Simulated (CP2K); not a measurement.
# InHF2 (SMILES [F][InH][F]) at PBE/TZV2P-MOLOPT-PBE-GTH (core potential)

What is the energy change on altering one bond length of InHF2 at PBE/TZV2P-MOLOPT-PBE-GTH (core potential)? 

The results are computed with CP2K 2026.2.

1 further run of the same task is left out (set aside as unsound or not needed).

### 1 The molecule

The species is InHF2 (4 atoms), meant as a singlet with charge 0. SMILES: `[F][InH][F]`. Geometry: relaxed at PBE0-D4/def2-TZVP.

Bond lengths: F1–In2 1.935 Å, In2–F3 1.935 Å, In2–H4 1.681 Å. Angles: F1–In2–F3 106.8°, F1–In2–H4 126.6°, F3–In2–H4 126.6°.

### 2 A single-point energy at PBE/TZV2P-MOLOPT-PBE-GTH (core potential)

File molecule.xyz:

```xyz
4

F     -1.694300    -0.668800     0.241700
In     0.043800     0.113800    -0.088400
F      1.340800    -1.004700     0.811200
H      0.365400     1.499400    -0.984800
```

File qs.inp:

```
&global
 project qs
 run_type ENERGY
 print_level MEDIUM
&end global

&force_eval
 method Quickstep
 &dft
  basis_set_file_name BASIS_MOLOPT_UZH
  potential_file_name POTENTIAL_UZH
  # Quickstep
  &qs
   method GPW
   eps_default 1.0E-10
  &end qs
  &mgrid
   cutoff 400
   rel_cutoff 50
   ngrids 4
  &end mgrid
  &poisson
   periodic NONE
   poisson_solver MULTIPOLE
  &end poisson
  # SCF settings
  &scf
   scf_guess ATOMIC
   eps_scf 1.0E-06
   max_scf 30
   &ot
    minimizer DIIS
    preconditioner FULL_ALL
   &end ot
   &outer_scf
    eps_scf 1.0E-06
    max_scf 5
   &end outer_scf
  &end scf
  &xc
   &xc_functional PBE
   &end xc_functional
  &end xc
  &print
   &moments
    periodic F
    reference COM
    max_moment 1
   &end moments
   &mo_cubes
    nlumo 5
    nhomo -1
    write_cube F
   &end mo_cubes
   &hirshfeld OFF
   &end hirshfeld
  &end print
 &end dft
 &subsys
  &cell
   abc 10 9.5 8.8
   periodic NONE
  &end cell
  &topology
   coord_file_name molecule.xyz
   coord_file_format XYZ
   &center_coordinates
   &end center_coordinates
  &end topology
  &kind F
   basis_set TZV2P-MOLOPT-PBE-GTH-q7
   potential GTH-PBE-q7
  &end kind
  &kind In
   basis_set TZV2P-MOLOPT-PBE-GTH-q13
   potential GTH-PBE-q13
  &end kind
  &kind H
   basis_set TZV2P-MOLOPT-PBE-GTH-q1
   potential GTH-PBE-q1
  &end kind
 &end subsys
&end force_eval
```

On the command line:

```sh
$ OMP_NUM_THREADS=1 cp2k.psmp qs.inp > qs.out
```

Output:

```text
CP2K| version string:                                       CP2K version 2026.2
[...]
 GLOBAL| Method name                                                        CP2K
[...]
 GLOBAL| Run type                                                         ENERGY
[...]
 DFT| Spin restricted Kohn-Sham (RKS) calculation                            RKS
 DFT| Multiplicity                                                             1
[...]
 DFT| Charge                                                                   0
[...]
 FUNCTIONAL| PBE:
 QS| Method:                                                                 GPW
[...]
 QS| Density cutoff [a.u.]:                                                200.0
[...]
 QS| Relative density cutoff [a.u.]:                                        25.0
[...]
                             - Atoms:                                          4
[...]
                             - Spherical basis functions:                    113
[...]
 Number of electrons:                                                         28
[...]
     1 OT DIIS     0.15E+00    0.8     0.11562720      -104.1280584940 -1.04E+02
[...]
    22 OT DIIS     0.15E+00    0.9     0.00000074      -105.3943238578 -1.30E-10
  *** SCF run converged in    22 steps ***
[...]
  Overlap energy of the core charge distribution:               0.00000009217676
  Self energy of the core charge distribution:               -220.07512151634245
  Core Hamiltonian energy:                                     64.92868497976335
  Hartree energy:                                              66.85518814509540
  Exchange-correlation energy:                                -17.10307555850815
  Total energy:                                              -105.39432385781510
[...]
                     Mulliken Population Analysis
 #  Atom  Element  Kind  Atomic population                           Net charge
       1     F        1          7.514285                             -0.514285
       2     In       2         11.887619                              1.112381
       3     F        1          7.514790                             -0.514790
       4     H        3          1.083307                             -0.083307
 # Total charge                             28.000000                  0.000000
[...]
  Dipole moment [Debye]
    X=  0.6479659E+00 Y=  0.2781438E+01 Z= -0.1808154E+01  Total=      3.3801886
[...]
 WARNING : did not converge in ot_eigensolver
 number of iterations          299  exceeded maximum
 current gradient / target gradient   2.3010472098893009E-004  /    1.0000000000000001E-005
[...]
 HOMO - LUMO gap [eV] :    5.517281
 ENERGY| Total FORCE_EVAL ( QS ) energy [hartree]           -105.394323857815095
[...]
```

Run time: 21 s. Hardware: 1 thread of Arm Neoverse V2, shared host; peak memory 0.69 GiB.

### 3 The distorted shape

File calc.inp:

```
&GLOBAL
    PROJECT calc
    RUN_TYPE ENERGY
    PRINT_LEVEL MEDIUM
&END GLOBAL
&FORCE_EVAL
    METHOD QS
    &DFT
        BASIS_SET_FILE_NAME BASIS_MOLOPT_UZH
        POTENTIAL_FILE_NAME POTENTIAL_UZH
        &QS
            METHOD GPW
            EPS_DEFAULT 1.0E-10
        &END QS
        &MGRID
            CUTOFF 400
            REL_CUTOFF 50
            NGRIDS 4
        &END MGRID
        &POISSON
            PERIODIC NONE
            POISSON_SOLVER MULTIPOLE
        &END POISSON
        &SCF
            SCF_GUESS ATOMIC
            EPS_SCF 1.0E-06
            MAX_SCF 100
            ADDED_MOS 10
            &DIAGONALIZATION
                ALGORITHM STANDARD
            &END DIAGONALIZATION
            &MIXING
                METHOD PULAY_MIXING
                ALPHA 0.4
                NBUFFER 4
            &END MIXING
        &END SCF
        &XC
            &XC_FUNCTIONAL PBE
            &END XC_FUNCTIONAL
        &END XC
        &PRINT
            &MOMENTS
                PERIODIC F
                REFERENCE COM
                MAX_MOMENT 1
            &END MOMENTS
            &MO ON
                ENERGIES T
                OCCUPATION_NUMBERS T
                NDIGITS 6
                &EACH
                    QS_SCF 0
                &END EACH
                ADD_LAST NUMERIC
            &END MO
            &HIRSHFELD OFF
            &END HIRSHFELD
        &END PRINT
    &END DFT
    &SUBSYS
        &CELL
            ABC 10 10.2 9.2
            PERIODIC NONE
        &END CELL
        &COORD
            F      3.482450     3.837443     5.152604
            In     5.220550     4.620043     4.822504
            F      6.517550     3.501543     5.722104
            H      5.702953     6.698456     3.477896
        &END COORD
        &KIND F
            BASIS_SET TZV2P-MOLOPT-PBE-GTH-q7
            POTENTIAL GTH-PBE-q7
        &END KIND
        &KIND In
            BASIS_SET TZV2P-MOLOPT-PBE-GTH-q13
            POTENTIAL GTH-PBE-q13
        &END KIND
        &KIND H
            BASIS_SET TZV2P-MOLOPT-PBE-GTH-q1
            POTENTIAL GTH-PBE-q1
        &END KIND
    &END SUBSYS
&END FORCE_EVAL
```

On the command line:

```sh
$ OMP_NUM_THREADS=1 cp2k.psmp calc.inp > calc.out
```

Output:

```text
CP2K| version string:                                       CP2K version 2026.2
[...]
 GLOBAL| Method name                                                        CP2K
[...]
 GLOBAL| Run type                                                         ENERGY
[...]
 DFT| Spin restricted Kohn-Sham (RKS) calculation                            RKS
 DFT| Multiplicity                                                             1
[...]
 DFT| Charge                                                                   0
[...]
 FUNCTIONAL| PBE:
 QS| Method:                                                                 GPW
[...]
 QS| Density cutoff [a.u.]:                                                200.0
[...]
 QS| Relative density cutoff [a.u.]:                                        25.0
[...]
                             - Atoms:                                          4
[...]
                             - Spherical basis functions:                    113
[...]
 Number of electrons:                                                         28
[...]
     1 NoMix/Diag. 0.40E+00    1.0     1.20346785      -105.1381441473 -1.05E+02
[...]
    26 Pulay/Diag. 0.40E+00    1.1     0.00000075      -105.3340190489 -2.51E-06
  *** SCF run converged in    26 steps ***
[...]
  Overlap energy of the core charge distribution:               0.00000000808044
  Self energy of the core charge distribution:               -220.07512151634245
  Core Hamiltonian energy:                                     64.79618950463816
  Hartree energy:                                              66.95318748286243
  Exchange-correlation energy:                                -17.00827452812917
  Total energy:                                              -105.33401904889058
[...]
                     Mulliken Population Analysis
 #  Atom  Element  Kind  Atomic population                           Net charge
       1     F        1          7.489920                             -0.489920
       2     In       2         11.975403                              1.024597
       3     F        1          7.490876                             -0.490876
       4     H        3          1.043801                             -0.043801
 # Total charge                             28.000000                 -0.000000
[...]
  Dipole moment [Debye]
    X=  0.4941278E+00 Y=  0.2124630E+01 Z= -0.1382670E+01  Total=      2.5826330
 ENERGY| Total FORCE_EVAL ( QS ) energy [hartree]           -105.334019048890582
[...]
```

Run time: 28 s. Hardware: 1 thread of Arm Neoverse V2, shared host; peak memory 1.1 GiB.

### 4 Summary of results

Level: PBE/TZV2P-MOLOPT-PBE-GTH (core potential).

| quantity | value |
| --- | --- |
| first shape: total energy | -105.39432 Eh |
| first shape: dipole moment | 3.38 D |
| first shape: HOMO energy | -8.30 eV |
| first shape: LUMO energy | -2.78 eV |
| first shape: HOMO–LUMO gap | 5.52 eV |
| distorted shape: total energy | -105.33402 Eh |
| distorted shape: dipole moment | 2.58 D |
| distorted shape: HOMO energy | -7.74 eV |
| distorted shape: LUMO energy | -4.79 eV |
| distorted shape: HOMO–LUMO gap | 2.95 eV |
| energy change with the In2–H4 bond stretched from 1.681 to 2.522 Å | 1.641 eV |

With the In2–H4 bond stretched from 1.681 to 2.522 Å the energy rises by 1.64 eV (38 kcal/mol). The first shape isn't relaxed at this level, so the change isn't measured from a minimum.
